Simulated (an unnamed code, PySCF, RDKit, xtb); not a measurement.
# C4H8F2Se: which of the isomers drawn lies lowest?

A sample of isomers of C4H8F2Se is drawn. Aim: find which of them has the lowest free energy at 298.15 K, then its properties. The sample is small against all isomers, and the most stable one of this formula need not be in it.

The funnel: GFN2-xTB relaxations, single points with a density functional, relaxations at r2SCAN-D4/def2-SVP, harmonic vibrations (at GFN2-xTB), and a last energy at a higher level. All values are calculated.

## (1) Candidates

Isomers were taken from a list of plausible structures; this is a sample, not all of them. That gives 11 candidates.

```csv
label,SMILES,spin
c134,CCC(F)(F)[Se]C,singlet
c311,CCC[Se]C(F)F,singlet
c319,FCCC[Se]CF,singlet
c402,C[Se]CCC(F)F,singlet
c511,CC[C@H]([SeH])C(F)F,singlet
c538,CC[C@H](F)[Se]CF,singlet
c558,C[Se][C@H](F)CCF,singlet
c606,C[C@@H](F)[Se][C@@H](C)F,singlet
c717,CCC(F)(F)C[SeH],singlet
c785,C[Se][C@H](C)C(F)F,singlet
c842,CC[Se]CC(F)F,singlet
```

Candidates are built by distance geometry, with a force field where one applies, in up to four conformers (letters a to d).

## (2) First filter: tight binding

All 42 starts are relaxed the same way. One of them, c785d (taken from a list of plausible isomers, embedded by distance geometry and UFF), in full:

Contents of start.xyz:

```xyz
15
c785d
C      0.329441     2.620400     0.567607
C     -0.780599     0.364724    -0.946624
C     -1.892960     0.107156     0.094972
C      0.511007    -0.316585    -0.614918
F      0.359056    -1.713644    -0.705143
F      1.483839     0.016800    -1.513204
Se    -0.538303     2.341346    -1.110635
H      1.348400     2.203294     0.577499
H      0.460381     3.754971     0.727796
H     -0.271257     2.264261     1.425937
H     -1.153765     0.001699    -1.934855
H     -2.777979     0.669671    -0.100911
H     -1.528650     0.337912     1.110075
H     -2.103276    -1.004967     0.090762
H      0.879509    -0.135832     0.392398
```

Run with:

```sh
$ xtb start.xyz --gfn 2 --opt
```

Standard output, cut to the lines that bear on the results:

```text
* xtb version 6.7.1
[...]
          :  # basis functions                  42          :
[...]
          :  # electrons                        44          :
[...]
          :  Hamiltonian                  GFN2-xTB          :
[...]
          :  net charge                          0          :
          :  unpaired electrons                  0          :
[...]
   *** convergence criteria satisfied after 12 iterations ***
[...]
   *** GEOMETRY OPTIMIZATION CONVERGED AFTER 9 ITERATIONS ***
[...]
   *** convergence criteria satisfied after 3 iterations ***
[...]
         ::                     SUMMARY                     ::
         :::::::::::::::::::::::::::::::::::::::::::::::::::::
         :: total energy             -25.277773325618 Eh    ::
         :: gradient norm              0.000660055027 Eh/a0 ::
         :: HOMO-LUMO gap              3.950957438103 eV    ::
         ::.................................................::
         :: SCC energy               -25.468863061210 Eh    ::
         :: -> isotropic ES            0.029959499370 Eh    ::
         :: -> anisotropic ES          0.001292246878 Eh    ::
         :: -> anisotropic XC         -0.001979500912 Eh    ::
         :: -> dispersion             -0.010205840935 Eh    ::
         :: repulsion energy           0.191089735592 Eh    ::
         :: add. restraining           0.000000000000 Eh    ::
         :: total charge              -0.000000000000 e     ::
         :::::::::::::::::::::::::::::::::::::::::::::::::::::
[...]
        22        2.0000           -0.3709011             -10.0927 (HOMO)
        23                         -0.2257061              -6.1418 (LUMO)
[...]
          | TOTAL ENERGY              -25.277773325618 Eh   |
          | GRADIENT NORM               0.000660055027 Eh/α |
          | HOMO-LUMO GAP               3.950957438103 eV   |
           -------------------------------------------------
[...]
```

## (3) The minima found

42 of the 42 relaxations converged. 42 distinct structures remain, the lowest 22 here:

```csv
label,start,SMILES after,spin,energy (kcal/mol)
c717d,drawn,CCC(F)(F)C[SeH],singlet,0.0
c717a,drawn,CCC(F)(F)C[SeH],singlet,0.4
c134b,drawn,CCC(F)(F)[Se]C,singlet,1.5
c717c,drawn,CCC(F)(F)C[SeH],singlet,1.8
c717b,drawn,CCC(F)(F)C[SeH],singlet,1.9
c134a,drawn,CCC(F)(F)[Se]C,singlet,3.4
c511a,drawn,CC[C@H]([SeH])C(F)F,singlet,4.3
c511c,drawn,CC[C@H]([SeH])C(F)F,singlet,4.4
c511d,drawn,CC[C@H]([SeH])C(F)F,singlet,4.9
c511b,drawn,CC[C@H]([SeH])C(F)F,singlet,5.7
c402c,drawn,C[Se]CCC(F)F,singlet,6.1
c402a,drawn,C[Se]CCC(F)F,singlet,6.9
c785d,drawn,C[Se][C@H](C)C(F)F,singlet,7.2
c402b,drawn,C[Se]CCC(F)F,singlet,7.2
c785b,drawn,C[Se][C@H](C)C(F)F,singlet,7.3
c311d,drawn,CCC[Se]C(F)F,singlet,7.5
c785c,drawn,C[Se][C@H](C)C(F)F,singlet,7.6
c842c,drawn,CC[Se]CC(F)F,singlet,7.7
c402d,drawn,C[Se]CCC(F)F,singlet,7.8
c785a,drawn,C[Se][C@H](C)C(F)F,singlet,7.8
c606a,drawn,C[C@@H](F)[Se][C@@H](C)F,singlet,8.2
c842d,drawn,CC[Se]CC(F)F,singlet,8.4
```

## (4) Screening with a density functional

A choice of the minima (the low ones first, few conformers of a pattern, up to a cap) and the lowest that fell apart get a single point at r2SCAN-D4/def2-SVP on the tight-binding geometry, and one at HF/STO-3G for comparison. The lowest singlets are also tried as triplets at the same geometry (label ending in t). Within 30 kcal/mol but not screened, among others: c717c, c717b, c511d, c511b, c402b, c785c, c402d, c785a, c842a, c311b and 16 more. The first, c717d:

Contents of input.yaml:

```yaml
crystal:
  periodic: [false, false, false]
  atoms:
    - {symbol: C, position_ang: [0.699957, -1.428393, -0.632824]}
    - {symbol: C, position_ang: [-0.499356, -0.713453, -0.025925]}
    - {symbol: C, position_ang: [-0.433245, 0.798047, -0.196281]}
    - {symbol: C, position_ang: [0.808192, 1.501352, 0.326769]}
    - {symbol: F, position_ang: [-1.530367, 1.357411, 0.409387]}
    - {symbol: F, position_ang: [-0.572740, 1.122099, -1.519665]}
    - {symbol: Se, position_ang: [1.094333, 1.173875, 2.239228]}
    - {symbol: H, position_ang: [0.538529, -2.502183, -0.600840]}
    - {symbol: H, position_ang: [1.608647, -1.207016, -0.076447]}
    - {symbol: H, position_ang: [0.836395, -1.130183, -1.670111]}
    - {symbol: H, position_ang: [-0.573966, -0.924998, 1.042450]}
    - {symbol: H, position_ang: [-1.421689, -1.046377, -0.506253]}
    - {symbol: H, position_ang: [1.692823, 1.148042, -0.201745]}
    - {symbol: H, position_ang: [0.699991, 2.576659, 0.169065]}
    - {symbol: H, position_ang: [-0.180391, 1.713174, 2.650170]}
basis:
  gaussian: {orbitals: def2-SVP}
hamiltonian: {xc: {name: r2SCAN}, dispersion: d4}
scf: {lower_state_search: off}
```

Run with:

```sh
$ dft run input.yaml --threads 4 --pin off --max-ram 7830MiB --events-out events.jsonl --progress --plain --runs-dir runs
```

Standard output, cut to the lines that bear on the results:

```text
Warning: RAYON_NUM_THREADS=4 ignored (pool sized by the plan → 4); use --threads N
Functional definition: r2SCAN
  name "r2SCAN"
[...]
1738 factors; their error is unknown
[...]
mean field -75041.96491810 eV, -2757.7413454694 hartree, gradient 2.9e-6 eV, S^2 0.000000; 0 other end points of the search recorded, 0 dependent functions left out
reference -75041.96492783 eV, -2757.7413458271 hartree; 42, 42 occupied and 114, 114 virtual orbitals, 1738 factors
Total energy: -75042.05976885 eV, -2757.7448311701 hartree
Checks for a lower state left out: stability, starts, cluster_reference, orbital_swaps, neighbouring_geometries, increment
```

Wall time 1.6 s (4 threads of Intel Xeon Platinum 8375C at 2.90GHz (Ice Lake), shared host); peak memory 0.29 GiB.

Relative energies in kcal/mol, each column from its lowest structure that stays in one piece:

```csv
label,SMILES,spin,GFN2-xTB,HF/STO-3G,r2SCAN-D4/def2-SVP
c717a,CCC(F)(F)C[SeH],singlet,0.4,2.6,0.0
c717d,CCC(F)(F)C[SeH],singlet,0.0,3.6,0.0
c134b,CCC(F)(F)[Se]C,singlet,1.5,0.0,5.9
c511c,CC[C@H]([SeH])C(F)F,singlet,4.4,10.1,6.6
c511a,CC[C@H]([SeH])C(F)F,singlet,4.3,9.1,6.9
c134a,CCC(F)(F)[Se]C,singlet,3.4,1.6,7.0
c785b,C[Se][C@H](C)C(F)F,singlet,7.3,5.7,8.1
c402a,C[Se]CCC(F)F,singlet,6.9,3.9,8.4
c402c,C[Se]CCC(F)F,singlet,6.1,4.4,8.5
c842c,CC[Se]CC(F)F,singlet,7.7,5.1,8.5
c785d,C[Se][C@H](C)C(F)F,singlet,7.2,6.4,9.5
c842d,CC[Se]CC(F)F,singlet,8.4,6.2,10.0
c311d,CCC[Se]C(F)F,singlet,7.5,5.5,14.3
c311c,CCC[Se]C(F)F,singlet,9.0,7.1,15.8
c606a,C[C@@H](F)[Se][C@@H](C)F,singlet,8.2,11.4,17.1
c558a,C[Se][C@H](F)CCF,singlet,8.7,11.0,18.1
c717at,CCC(F)(F)C[SeH],triplet,–,–,110.1
c134bt,CCC(F)(F)[Se]C,triplet,–,–,110.3
```

## (5) Third filter: density-functional geometries

6 candidates are relaxed at r2SCAN-D4/def2-SVP (chosen among the lowest in one piece, one conformer a pattern). The first, c717a:

Contents of input.yaml:

```yaml
basis:
  gaussian:
    orbitals: def2-SVP
crystal:
  periodic: [false, false, false]
  atoms:
    - {symbol: C, position_ang: [-1.955505, -1.874423, 0.396766]}
    - {symbol: C, position_ang: [-1.352278, -0.490073, 0.605970]}
    - {symbol: C, position_ang: [0.157636, -0.494835, 0.411832]}
    - {symbol: C, position_ang: [0.836846, 0.858337, 0.572238]}
    - {symbol: F, position_ang: [0.473417, -0.993230, -0.824293]}
    - {symbol: F, position_ang: [0.741763, -1.365863, 1.290574]}
    - {symbol: Se, position_ang: [0.310791, 2.115463, -0.839940]}
    - {symbol: H, position_ang: [-1.753575, -2.227166, -0.611633]}
    - {symbol: H, position_ang: [-1.529230, -2.582537, 1.103627]}
    - {symbol: H, position_ang: [-3.031016, -1.835760, 0.545159]}
    - {symbol: H, position_ang: [-1.776856, 0.220217, -0.105948]}
    - {symbol: H, position_ang: [-1.553908, -0.136482, 1.618598]}
    - {symbol: H, position_ang: [1.920359, 0.726135, 0.535742]}
    - {symbol: H, position_ang: [0.557786, 1.309134, 1.524387]}
    - {symbol: H, position_ang: [0.739534, 1.272492, -1.931103]}
hamiltonian:
  xc: {name: r2SCAN}
  dispersion: d4
scf:
  lower_state_search: "off"
relax:
  f_tol: 0.006
```

Run with:

```sh
$ dft run input.yaml --threads 4 --pin off --max-ram 7830MiB --events-out events.jsonl --progress --plain --runs-dir runs
```

Standard output, cut to the lines that bear on the results:

```text
Warning: RAYON_NUM_THREADS=4 ignored (pool sized by the plan → 4); use --threads N
[...]
[... 2 set-up lines as earlier in the session ...]
[...]
1738 factors; their error is unknown
[...]
mean field -75041.96889137 eV, -2757.7414914845 hartree, gradient 5.8e-6 eV, S^2 0.000000; 0 other end points of the search recorded, 0 dependent functions left out
[...]
reference -75041.96890146 eV, -2757.7414918551 hartree; 42, 42 occupied and 114, 114 virtual orbitals, 1738 factors
[...]
Atom 11 at    -1.577718    -0.099871     1.588025 Å, force    -0.000348     0.000512    -0.000892 eV/Å
Atom 12 at     1.923108     0.668597     0.494433 Å, force    -0.000540    -0.000605     0.001161 eV/Å
Atom 13 at     0.603350     1.290592     1.518473 Å, force     0.001073     0.001159    -0.000844 eV/Å
Atom 14 at     0.809311     1.383399    -1.925374 Å, force    -0.000984     0.000129     0.000940 eV/Å
Dipole moment:    -0.150041     0.108932     0.107628 e Å
Checks for a lower state left out: stability, starts, cluster_reference, orbital_swaps, neighbouring_geometries, increment
```

Run time: 14 s. Hardware: 4 threads of Intel Xeon Platinum 8375C at 2.90GHz (Ice Lake), shared host; peak memory 0.3 GiB.

Energy change by step (eV): 0.0000, -0.0415, -0.0522, -0.0534, -0.0539, -0.0542, -0.0544, -0.0544.

After the run. Bond lengths: C1–C2 1.523 Å, C2–C3 1.513 Å, C3–C4 1.519 Å, C3–F5 1.375 Å, C3–F6 1.377 Å, C4–Se7 1.958 Å, C1–H8 1.100 Å, C1–H9 1.100 Å, C1–H10 1.100 Å, C2–H11 1.102 Å, C2–H12 1.103 Å, C4–H13 1.100 Å, C4–H14 1.100 Å, Se7–H15 1.471 Å. Some angles: C1–C2–C3 112.4°, C2–C3–C4 117.4°, C2–C3–F5 109.5°, C2–C3–F6 109.0°, C4–C3–F5 108.4°, C4–C3–F6 106.3°, F5–C3–F6 105.6°, C3–C4–Se7 115.1°, C1–C2–H11 111.3°, C1–C2–H12 111.0°.

## (6) Ranking at r2SCAN-D4/def2-SVP

```csv
label,spin,r2SCAN-D4/def2-SVP (kcal/mol),"r2SCAN-D4/def2-SVP, relaxed (kcal/mol)",time
c717a,singlet,0.0,0.0,14 s
c134b,singlet,5.9,5.9,20 s
c511c,singlet,6.6,6.6,15 s
c785b,singlet,8.1,8.6,15 s
c842c,singlet,8.5,8.7,23 s
c402a,singlet,8.4,8.8,18 s
```

c717a: Bond lengths: C1–C2 1.523 Å, C2–C3 1.513 Å, C3–C4 1.519 Å, C3–F5 1.375 Å, C3–F6 1.377 Å, C4–Se7 1.958 Å, C1–H8 1.100 Å, C1–H9 1.100 Å, C1–H10 1.100 Å, C2–H11 1.102 Å, C2–H12 1.103 Å, C4–H13 1.100 Å, C4–H14 1.100 Å, Se7–H15 1.471 Å. Some angles: C1–C2–C3 112.4°, C2–C3–C4 117.4°, C2–C3–F5 109.5°, C2–C3–F6 109.0°, C4–C3–F5 108.4°, C4–C3–F6 106.3°, F5–C3–F6 105.6°, C3–C4–Se7 115.1°, C1–C2–H11 111.3°, C1–C2–H12 111.0°.

c134b: Bond lengths: C1–C2 1.522 Å, C2–C3 1.511 Å, C3–F5 1.367 Å, C3–F6 1.364 Å, C3–Se7 1.975 Å, C4–Se7 1.950 Å, C1–H8 1.100 Å, C1–H9 1.100 Å, C1–H10 1.101 Å, C2–H11 1.102 Å, C2–H12 1.104 Å, C4–H13 1.098 Å, C4–H14 1.098 Å, C4–H15 1.098 Å. Some angles: C1–C2–C3 114.1°, C2–C3–F5 110.1°, C2–C3–F6 109.6°, C2–C3–Se7 113.2°, F5–C3–F6 105.3°, F5–C3–Se7 109.3°, F6–C3–Se7 109.1°, C3–Se7–C4 93.6°, C1–C2–H11 111.8°, C1–C2–H12 110.9°.

c511c: Bond lengths: C1–C2 1.521 Å, C2–C3 1.526 Å, C3–C4 1.517 Å, C4–F5 1.364 Å, C4–F6 1.363 Å, C3–Se7 1.990 Å, C1–H8 1.100 Å, C1–H9 1.103 Å, C1–H10 1.101 Å, C2–H11 1.105 Å, C2–H12 1.103 Å, C3–H13 1.102 Å, Se7–H14 1.470 Å, C4–H15 1.104 Å. Some angles: C1–C2–C3 113.9°, C2–C3–C4 112.3°, C2–C3–Se7 113.6°, C4–C3–Se7 106.2°, C3–C4–F5 109.7°, C3–C4–F6 109.8°, F5–C4–F6 107.2°, C1–C2–H11 109.9°, C1–C2–H12 110.6°, C3–C2–H11 107.0°.

c785b: Bond lengths: C2–C3 1.522 Å, C2–C4 1.518 Å, C4–F5 1.358 Å, C4–F6 1.369 Å, C1–Se7 1.951 Å, C2–Se7 1.974 Å, C1–H8 1.099 Å, C1–H9 1.099 Å, C1–H10 1.099 Å, C2–H11 1.103 Å, C3–H12 1.101 Å, C3–H13 1.101 Å, C3–H14 1.099 Å, C4–H15 1.105 Å. Some angles: C3–C2–C4 111.5°, C3–C2–Se7 110.4°, C4–C2–Se7 110.4°, C2–C4–F5 110.7°, C2–C4–F6 109.0°, F5–C4–F6 107.0°, C1–Se7–C2 97.3°, C2–C3–H12 109.7°, C2–C3–H13 110.8°, C2–C3–H14 110.8°.

## (7) Are they minima? Harmonic frequencies

The lowest few in one piece go on as finalists (c402a drops out). In this search the thermal terms come from GFN2-xTB at its own nearest minimum. The first, c717a:

Contents of start.xyz:

```xyz
15
c717a
C     -1.956444    -1.898233     0.419757
C     -1.368308    -0.502839     0.582444
C      0.133130    -0.485578     0.395731
C      0.839777     0.851941     0.538278
F      0.448688    -1.013361    -0.833815
F      0.710241    -1.327564     1.320655
Se     0.342917     2.198503    -0.793653
H     -1.755996    -2.289643    -0.588349
H     -1.518440    -2.596371     1.148451
H     -3.045560    -1.880640     0.571061
H     -1.802292     0.202477    -0.144141
H     -1.577718    -0.099871     1.588025
H      1.923108     0.668597     0.494433
H      0.603350     1.290592     1.518473
H      0.809311     1.383399    -1.925374
```

Run with:

```sh
$ xtb start.xyz --gfn 2 --ohess tight
```

Standard output, cut to the lines that bear on the results:

```text
[...]
         ::                     SUMMARY                     ::
         :::::::::::::::::::::::::::::::::::::::::::::::::::::
         :: total energy             -25.288615724086 Eh    ::
         :: gradient norm              0.000136986050 Eh/a0 ::
         :: HOMO-LUMO gap              4.014248793589 eV    ::
         ::.................................................::
         :: SCC energy               -25.476948520708 Eh    ::
         :: -> isotropic ES            0.031313866016 Eh    ::
         :: -> anisotropic ES          0.000808522873 Eh    ::
         :: -> anisotropic XC         -0.002261757912 Eh    ::
         :: -> dispersion             -0.009738738739 Eh    ::
         :: repulsion energy           0.188332796622 Eh    ::
         :: add. restraining           0.000000000000 Eh    ::
         :: total charge               0.000000000000 e     ::
         :::::::::::::::::::::::::::::::::::::::::::::::::::::
[...]
          | TOTAL ENERGY              -25.288615724086 Eh   |
          | TOTAL ENTHALPY            -25.168201370021 Eh   |
          | TOTAL FREE ENERGY         -25.213082643736 Eh   |
          | GRADIENT NORM               0.000136984003 Eh/α |
[...]
```

## (8) Zero-point energy and free-energy terms

As xtb prints them, at 298.15 K, with its own treatment of low modes:

```csv
label,SMILES,spin,lowest mode (cm⁻¹),zero-point (kcal/mol),G − E (kcal/mol)
c717a,CCC(F)(F)C[SeH],singlet,64,69.3,47.4
c134b,CCC(F)(F)[Se]C,singlet,49,70.4,48.2
c511c,CC[C@H]([SeH])C(F)F,singlet,50,69.6,47.6
c785b,C[Se][C@H](C)C(F)F,singlet,36,70.4,48.1
c842c,CC[Se]CC(F)F,singlet,35,70.8,48.4
```

## (9) Energies at the top level

Single points at CCSD(T)/def2-SVP + MP2/def2-TZVPP - MP2/def2-SVP on the refined geometries decide the order.

c717a, CCSD(T)/def2-SVP:

Contents of input.yaml:

```yaml
crystal:
  periodic: [false, false, false]
  atoms:
    - symbol: C
      position_ang: [-1.956444, -1.898233, 0.419757]
    - symbol: C
      position_ang: [-1.368308, -0.502839, 0.582444]
    - symbol: C
      position_ang: [0.133130, -0.485578, 0.395731]
    - symbol: C
      position_ang: [0.839777, 0.851941, 0.538278]
    - symbol: F
      position_ang: [0.448688, -1.013361, -0.833815]
    - symbol: F
      position_ang: [0.710241, -1.327564, 1.320655]
    - symbol: Se
      position_ang: [0.342917, 2.198503, -0.793653]
    - symbol: H
      position_ang: [-1.755996, -2.289643, -0.588349]
    - symbol: H
      position_ang: [-1.518440, -2.596371, 1.148451]
    - symbol: H
      position_ang: [-3.045560, -1.880640, 0.571061]
    - symbol: H
      position_ang: [-1.802292, 0.202477, -0.144141]
    - symbol: H
      position_ang: [-1.577718, -0.099871, 1.588025]
    - symbol: H
      position_ang: [1.923108, 0.668597, 0.494433]
    - symbol: H
      position_ang: [0.603350, 1.290592, 1.518473]
    - symbol: H
      position_ang: [0.809311, 1.383399, -1.925374]
basis:
  gaussian:
    orbitals: def2-SVP
total_charge: 0
magnetization:
  spin_polarized: false
correlation:
  method: ccsd_t
  frozen_orbitals: {F: 1, C: 1, H: 0, Se: 9}
```

Run with:

```sh
$ dft run input.yaml --threads 4 --pin off --max-ram 7830MiB --events-out events.jsonl --progress --plain --runs-dir runs
```

Standard output, cut to the lines that bear on the results:

```text
Warning: RAYON_NUM_THREADS=4 ignored (pool sized by the plan → 4); use --threads N
Functional definition: HF
  name "HF"
[...]
1566 factors; integrals over basis functions are off by at most 1.2e-3 eV
[...]
mean field -74948.00542247 eV, -2754.2883976932 hartree, gradient 1.5e-6 eV, S^2 0.000000; 0 other end points of the search recorded, 0 dependent functions left out
15 core orbitals not correlated: weight in the atoms' cores, before any rotation towards them, 1.000 or more for the frozen orbitals, at most 0.000 for the correlated occupied ones
reference -74948.00542247 eV, -2754.2883976932 hartree; 27, 27 occupied and 114, 114 virtual orbitals, 1566 factors
second order -31.83704419 eV of doubles, -0.00000000 eV of singles
cycle   1  -32.45823219 eV  change   -6.2e-1 eV  update   1.2e-1
[...]
cycle   9  -33.36460283 eV  change   -7.3e-6 eV  update   2.1e-5
perturbative correction -0.87332381 eV, -0.0320940579 hartree
Total energy: -74982.24334911 eV, -2755.5466182896 hartree
```

It took 34 s on 4 threads of Intel Xeon Platinum 8375C at 2.90GHz (Ice Lake), shared host; peak memory 1.7 GiB.

## (10) c717a at MP2/def2-TZVPP

Contents of input.yaml:

```yaml
basis:
  gaussian: {orbitals: def2-TZVPP}
crystal:
  periodic: [false, false, false]
  atoms:
    - {symbol: C, position_ang: [-1.956444, -1.898233, 0.419757]}
    - {symbol: C, position_ang: [-1.368308, -0.502839, 0.582444]}
    - {symbol: C, position_ang: [0.133130, -0.485578, 0.395731]}
    - {symbol: C, position_ang: [0.839777, 0.851941, 0.538278]}
    - {symbol: F, position_ang: [0.448688, -1.013361, -0.833815]}
    - {symbol: F, position_ang: [0.710241, -1.327564, 1.320655]}
    - {symbol: Se, position_ang: [0.342917, 2.198503, -0.793653]}
    - {symbol: H, position_ang: [-1.755996, -2.289643, -0.588349]}
    - {symbol: H, position_ang: [-1.518440, -2.596371, 1.148451]}
    - {symbol: H, position_ang: [-3.045560, -1.880640, 0.571061]}
    - {symbol: H, position_ang: [-1.802292, 0.202477, -0.144141]}
    - {symbol: H, position_ang: [-1.577718, -0.099871, 1.588025]}
    - {symbol: H, position_ang: [1.923108, 0.668597, 0.494433]}
    - {symbol: H, position_ang: [0.603350, 1.290592, 1.518473]}
    - {symbol: H, position_ang: [0.809311, 1.383399, -1.925374]}
correlation: {method: mp2, frozen_orbitals: {F: 1, C: 1, H: 0, Se: 9}}
```

Run with:

```sh
$ dft run input.yaml --threads 4 --pin off --max-ram 7830MiB --events-out events.jsonl --progress --plain --runs-dir runs
```

Standard output, cut to the lines that bear on the results:

```text
Warning: RAYON_NUM_THREADS=4 ignored (pool sized by the plan → 4); use --threads N
[... 2 set-up lines as earlier in the session ...]
[...]
2120 factors; integrals over basis functions are off by at most 1.1e-3 eV
[...]
mean field -74967.53656633 eV, -2755.0061539913 hartree, gradient 6.0e-6 eV, S^2 0.000000; 0 other end points of the search recorded, 0 dependent functions left out
15 core orbitals not correlated: weight in the atoms' cores, before any rotation towards them, 1.000 or more for the frozen orbitals, at most 0.000 for the correlated occupied ones
reference -74967.53656633 eV, -2755.0061539913 hartree; 27, 27 occupied and 304, 304 virtual orbitals, 2120 factors
second order -39.75508626 eV of doubles, -0.00000000 eV of singles
Total energy: -75007.29165260 eV, -2756.4671264646 hartree
```

Run time: 7.5 s. Hardware: 4 threads of Intel Xeon Platinum 8375C at 2.90GHz (Ice Lake), shared host; peak memory 1.4 GiB.

(Continued in part 2 of 2.)
